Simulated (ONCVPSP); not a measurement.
# Be: generating and testing an ONCV potential

Aim: build the potential from the settings below, then test how well it stands in for the atom: other configurations, scattering, ghost states and the plane-wave cutoff that it needs.

Program: ONCVPSP 4.0.1.1 (patched build). Reference atom: PBE, scalar-relativistic, spherical and spin-unpolarised. All values are calculated.

## (1) The atom and the settings

The settings as typed:

* element: beryllium (Be, Z = 4)
* type: optimised norm-conserving Vanderbilt (ONCV)
* frozen core: none
* valence charge: 4
* reference configuration: 1s2 2s2
* partial waves: 1s+2s: rc 0.65 bohr, ncon 4, nbas 8, qcut 18.6 1/bohr, 2 projectors; p scattering state at 0.05 Ha: rc 0.65 bohr, ncon 3, nbas 6, qcut 11.5 1/bohr, 2 projectors, debl 2.8 Ha; d scattering state at 0.37 Ha: rc 0.50 bohr, ncon 3, nbas 7, qcut 18.7 1/bohr, 2 projectors, debl 3.9 Ha
* local potential: polynomial inside 0.45 bohr (lpopt 5, dvloc0 1 Ha)
* core correction: not asked for

An earlier all-electron run gives the scale for the radii.

All-electron outer shells of the reference configuration (PBE, scalar-relativistic, ld1.x):

```
shell  level (eV)  outermost node (bohr)  outermost maximum (bohr)
   1s     -106.21                      –                      0.27
   2s       -5.61                   0.59                      2.04
   2p       -2.02                      –                      2.28
```

## (2) Generation

Be.dat

```
# ATOM AND REFERENCE CONFIGURATION
# atsym  z   nc   nv     iexc    psfile
  Be 4.00    0    2        4      upf
#
#   n    l    f
    1    0    2.00
    2    0    2.00
#
# PSEUDOPOTENTIAL AND OPTIMIZATION
# lmax
    2
#
#   l,   rc,      ep,       ncon, nbas, qcut
    0    0.65    0.00    4    8   18.60
    1    0.65    0.05    3    6   11.50
    2    0.50    0.37    3    7   18.70
#
# LOCAL POTENTIAL
# lloc, lpopt,  rc(5),   dvloc0
    4    5    0.45    1.00
#
# VANDERBILT-KLEINMAN-BYLANDER PROJECTORs
# l, nproj, debl
    0    2    2.60
    1    2    2.80
    2    2    3.90
#
# MODEL CORE CHARGE
# icmod, fcfact, rcfact
    0    0.00    0.00
#
# LOG DERIVATIVE ANALYSIS
# epsh1, epsh2, depsh
   -5.00    5.00    0.04
#
# OUTPUT GRID
# rlmax, drl
    6.00    0.01
#
# TEST CONFIGURATIONS
# ncnf
    4
# nvcnf
#   n    l    f
    2
    1    0    2.00
    2    0    1.00
#
    2
    1    0    2.00
    2    0    0.00
#
    2
    1    0    2.00
    2    0    1.50
#
    3
    1    0    2.00
    2    0    0.00
    2    1    2.00
#
```

Run with:

```console
$ oncvpsp.x < Be.dat > Be.out
```

Output in Be.out (without the consistency checks and plot data):

```text
ONCVPSP  (Optimized Norm-Conservinng Vanderbilt PSeudopotential)
scalar-relativistic version 4.0.1.1, modified

#   n    l    f        energy (Ha)
    1    0    2.00    -3.9032592E+00
    2    0    2.00    -2.0615309E-01

Reference configufation results
  iterations    23
  all-electron total energy (Ha)   -1.46328711D+01

Begin loop to  construct optimized pseudo wave functions
and semi-local pseudopoentials for all angular momenta

Calculating optimized projector #   1

 for l=   0

    Fraction of norm inside rc  0.837735
    Optimizing pswf for qcut=  18.57 a_B^-1,  ecut= 172.42 Ha
    Residual kinetic energy error=  3.14D-06 Ha

    Energy error per electron        Cutoff
         Ha          eV             Ha
         0.01000     0.27211       96.97
         0.00100     0.02721      124.44
         0.00010     0.00272      145.07
         0.00001     0.00027      163.01

Calculating optimized projector #   2

 for l=   0

    Fraction of norm inside rc  0.019199
    Optimizing pswf for qcut=  18.57 a_B^-1,  ecut= 172.42 Ha
    Residual kinetic energy error=  7.95D-07 Ha

    Energy error per electron        Cutoff
         Ha          eV             Ha
         0.01000     0.27211       55.02
         0.00100     0.02721       91.26
         0.00010     0.00272      121.90
         0.00001     0.00027      147.50

   Wellstate for l =  1  n =  2
     eigenvalue =   0.0500
     asymptotic potential =   0.5500
     half-point radius =  3.5960

   Wellstate for l =  1  n =  3
     eigenvalue =   2.8500
     asymptotic potential =   3.3500
     half-point radius =  1.8904

Calculating optimized projector #   1

 for l=   1

    Fraction of norm inside rc  0.021468
    Optimizing pswf for qcut=  11.50 a_B^-1,  ecut=  66.15 Ha
    Residual kinetic energy error=  2.72D-05 Ha

    Energy error per electron        Cutoff
         Ha          eV             Ha
         0.01000     0.27211       11.96
         0.00100     0.02721       29.98
         0.00010     0.00272       54.65
         0.00001     0.00027       91.79

Calculating optimized projector #   2

 for l=   1

    Fraction of norm inside rc  0.066953
    Optimizing pswf for qcut=  11.50 a_B^-1,  ecut=  66.15 Ha
    Residual kinetic energy error=  1.46D-04 Ha

    Energy error per electron        Cutoff
         Ha          eV             Ha
         0.01000     0.27211       25.55
         0.00100     0.02721       48.51
         0.00010     0.00272       69.43
         0.00001     0.00027      139.49

   Wellstate for l =  2  n =  3
     eigenvalue =   0.3700
     asymptotic potential =   0.8700
     half-point radius =  5.8137

   Wellstate for l =  2  n =  4
     eigenvalue =   4.2700
     asymptotic potential =   4.7700
     half-point radius =  2.1184

Calculating optimized projector #   1

 for l=   2

    Fraction of norm inside rc  0.000024
    Optimizing pswf for qcut=  18.73 a_B^-1,  ecut= 175.36 Ha
    Residual kinetic energy error=  5.02D-09 Ha

    Energy error per electron        Cutoff
         Ha          eV             Ha
         0.01000     0.27211        1.73
         0.00100     0.02721        3.69
         0.00010     0.00272        9.41
         0.00001     0.00027       21.59

Calculating optimized projector #   2

 for l=   2

    Fraction of norm inside rc  0.002339
    Optimizing pswf for qcut=  18.73 a_B^-1,  ecut= 175.36 Ha
    Residual kinetic energy error=  2.37D-07 Ha

    Energy error per electron        Cutoff
         Ha          eV             Ha
         0.01000     0.27211       12.51
         0.00100     0.02721       24.26
         0.00010     0.00272       49.79
         0.00001     0.00027       86.99

Construct Vanderbilt / Kleinmman-Bylander projectors

B matrix Hermiticity error, ll=   0
   1   2    1.6317E-04

  Orthonormal projector coefficients -1.2921E+01 -2.9949E+00

B matrix Hermiticity error, ll=   1
   1   2    2.8315E-05

  Orthonormal projector coefficients -1.0562E+01 -1.3435E+00

B matrix Hermiticity error, ll=   2
   1   2    3.1562E-07

  Orthonormal projector coefficients -1.0751E+01 -1.1772E+00

Pseudoatom total energy  -14.524882

Diagnostic tests using Vanderbilt-Kleinman-Bylander pseudopotentials
  1 or more projectors used as specified by nproj input data

   l    rcore       rmatch      e in        delta e   norm test  slope test

   0   0.6518857   0.6716784  -3.9032592  -0.0000235   1.0001095   1.0001191
   0   0.6518857   0.6716784  -0.2061531   0.0000052   1.0000545   1.0000592

   1   0.6518857   0.6716784   0.0500000  -0.0001653   1.0001096   1.0001096
   1   0.6518857   0.6716784   2.8500000  -0.0001194   1.0001525   1.0001525

   2   0.5010261   0.5162383   0.3700000  -0.0030100   1.0001989   1.0001989
   2   0.5010261   0.5162383   4.2700000  -0.0032534   1.0002430   1.0002430

 Testing for bound ghosts
   n   l    E NL Schr. Eq   E Basis Diag.   E Cutoff

   1   0       -3.903283       -3.899880    617.02
   2   0       -0.206148        1.306756    617.02

   2   1       -0.074167        1.035295    356.62

 Testing for highly-localized positive-energy ghosts
       l    <radius>/rc     E Basis Diag.   E Cutoff

Test configuration 0

   n   l     f        eae           eps        diff
   1   0  2.0000   -3.90325919   -3.90328274   -2.35D-05
   2   0  2.0000   -0.20615309   -0.20614790    5.19D-06

    Total energies and differences
      AE_ref= -1.46328711D+01  AE_tst= -1.46328711D+01  dif=  0.00D+00
      PS_ref= -1.45248823D+01  PS_tst= -1.45248823D+01  dif= -2.13D-14
      PSP excitation error=  2.13D-14

Test configuration 1

   n   l     f        eae           eps        diff
   1   0  2.0000   -4.32864212   -4.32796695    6.75D-04
   2   0  1.0000   -0.50348368   -0.50344991    3.38D-05

    Total energies and differences
      AE_ref= -1.46328711D+01  AE_tst= -1.42818952D+01  dif=  3.51D-01
      PS_ref= -1.45248823D+01  PS_tst= -1.41739196D+01  dif=  3.51D-01
      PSP excitation error=  1.32D-05

Test configuration 2

   n   l     f        eae           eps        diff
   1   0  2.0000   -4.86129754   -4.85922431    2.07D-03

    Total energies and differences
      AE_ref= -1.46328711D+01  AE_tst= -1.36223199D+01  dif=  1.01D+00
      PS_ref= -1.45248823D+01  PS_tst= -1.35144173D+01  dif=  1.01D+00
      PSP excitation error=  8.63D-05

Test configuration 3

   n   l     f        eae           eps        diff
   1   0  2.0000   -4.10095771   -4.10071228    2.45D-04
   2   0  1.5000   -0.34904321   -0.34902954    1.37D-05

    Total energies and differences
      AE_ref= -1.46328711D+01  AE_tst= -1.44946650D+01  dif=  1.38D-01
      PS_ref= -1.45248823D+01  PS_tst= -1.43866794D+01  dif=  1.38D-01
      PSP excitation error=  3.20D-06

Test configuration 4

   n   l     f        eae           eps        diff
   1   0  2.0000   -4.00010063   -3.99772283    2.38D-03
   2   1  2.0000   -0.10800269   -0.10800029    2.40D-06

    Total energies and differences
      AE_ref= -1.46328711D+01  AE_tst= -1.43663902D+01  dif=  2.66D-01
      PS_ref= -1.45248823D+01  PS_tst= -1.42584879D+01  dif=  2.66D-01
      PSP excitation error=  8.65D-05
```

Wall time 5.4 s (1 thread of Neoverse-N1, shared host).

Partial waves on a coarse radial grid (AE all-electron, PS pseudo):

```
r (bohr)   1s AE   1s PS
   0.032  0.4131  0.2860
   0.065  0.7357  0.5666
   0.098  0.9737  0.8196
   0.130  1.1395  1.0288
   0.162  1.2541  1.1960
   0.195  1.3297  1.3221
   0.228  1.3710  1.4020
   0.260  1.3852  1.4394
   0.292  1.3798  1.4435
   0.325  1.3584  1.4208
   0.358  1.3249  1.3784
   0.390  1.2837  1.3251
   0.422  1.2364  1.2653
   0.455  1.1832  1.2009
   0.488  1.1272  1.1366
   0.520  1.0715  1.0757
   0.552  1.0153  1.0167
   0.585  0.9576  0.9579
   0.618  0.9010  0.9009
   0.650  0.8474  0.8473
   0.682  0.7954  0.7954
   0.715  0.7439  0.7438
   0.748  0.6946  0.6945
   0.780  0.6489  0.6489
   0.812  0.6055  0.6054
   0.845  0.5631  0.5630
```

## (3) Transferability, from the output's test configurations

Excitation and ionisation energies from 1s2 2s2, with the error of the potential.

| valence configuration | charge | ΔE all-electron (eV) | error AE − PS (meV) |
| --- | --- | --- | --- |
| 1s2 2s1 | +1 | 9.551 | +0.4 |
| 1s2 2s0 | +2 | 27.499 | +2.3 |
| 1s2 2s1.5 | +0.5 | 3.761 | +0.1 |
| 1s2 2s0 2p2 | 0 | 7.251 | +2.4 |

## (4) Scattering by logarithmic derivatives

Taken from the files of the generation run. The phase is arctan(r·R′/R) of the radial function R, unwrapped, with energies in Ha. A pole is an energy at which the radial function vanishes at the test radius. The pseudo phase is shifted by a multiple of π to meet the all-electron one at the reference energy. Levels narrower than the energy grid can be missing from the poles. The last column is the largest difference on the grid between −0.5 and +0.5 Ha.

| channel | radius (bohr) | reference (Ha) | poles AE | poles PS | window around the reference with phases within 0.05 rad (Ha) | largest difference near zero (rad) |
| --- | --- | --- | --- | --- | --- | --- |
| s | 0.66 | -0.21 | -1.37 | -1.37 | the whole range | 0.000 |
| p | 0.66 | 0.05 | none | none | the whole range | 0.000 |
| d | 0.51 | 0.37 | none | none | the whole range | 0.000 |

Phases (rad) along the scan:

```
E (Ha)    p AE    p PS   s AE   s PS
 -4.96   0.854   0.854  2.329  2.329
 -4.48   0.816   0.816  2.151  2.151
 -4.00   0.772   0.772  2.007  2.007
 -3.52   0.724   0.724  1.891  1.891
 -3.04   0.668   0.668  1.797  1.797
 -2.56   0.606   0.606  1.719  1.719
 -2.08   0.536   0.536  1.653  1.653
 -1.60   0.456   0.456  1.596  1.596
 -1.12   0.367   0.367  1.545  1.545
 -0.64   0.268   0.268  1.499  1.499
 -0.16   0.158   0.158  1.456  1.456
  0.32   0.041   0.040  1.415  1.415
  0.80  -0.084  -0.084  1.375  1.375
  1.28  -0.210  -0.210  1.336  1.336
  1.76  -0.336  -0.336  1.297  1.297
  2.24  -0.457  -0.457  1.256  1.256
  2.72  -0.570  -0.570  1.214  1.214
  3.20  -0.674  -0.674  1.169  1.169
  3.68  -0.768  -0.768  1.120  1.120
  4.16  -0.852  -0.852  1.067  1.067
  4.64  -0.926  -0.926  1.008  1.008
```

## (5) Convergence and ghost test

Read off the output, the cutoffs (Ha) at which the residual kinetic energy of the hardest occupied pseudo-wave falls to 1 and 0.1 mHa per electron: 124 Ha and 145 Ha.

The program's own ghost test: no bound ghost flagged; no localised positive-energy state flagged.

Cutoff (Ha) at which the first wave of each channel reaches a given error (Ha per electron):

```
  error      s     p     d
1.0e-02   97.0  12.0   1.7
3.2e-03  111.4  19.8   2.5
1.0e-03  124.4  30.0   3.7
3.2e-04  135.9  42.7   5.7
1.0e-04  145.1  54.6   9.4
3.2e-05  154.8  64.9  15.1
1.0e-05  163.0  91.8  21.6
```

## (6) Results

```
                                                quantity                      value
  cutoffs for 1 and 0.1 mHa per electron, occupied waves          124 Ha and 145 Ha
                                            bound ghosts                 none found
                                          GHOST(+) flags         none at low energy
                            largest test error (AE − PS)  +2.4 meV, for 1s2 2s0 2p2
largest phase difference near zero energy, channels read                  0.000 rad
```

By total energies transferability is very good: the largest error is 2.4 meV on 7.3 eV, for 1s2 2s0 2p2. By its cutoff, 124 Ha for the looser tolerance, it is very hard. At the looser tolerance the 1s wave is the slowest; 2s needs 91 Ha. It is free of bound ghosts as far as tested. Near zero energy the phases of the channels with partial waves agree within 0.001 rad. All of this concerns the isolated atom, not yet a solid.
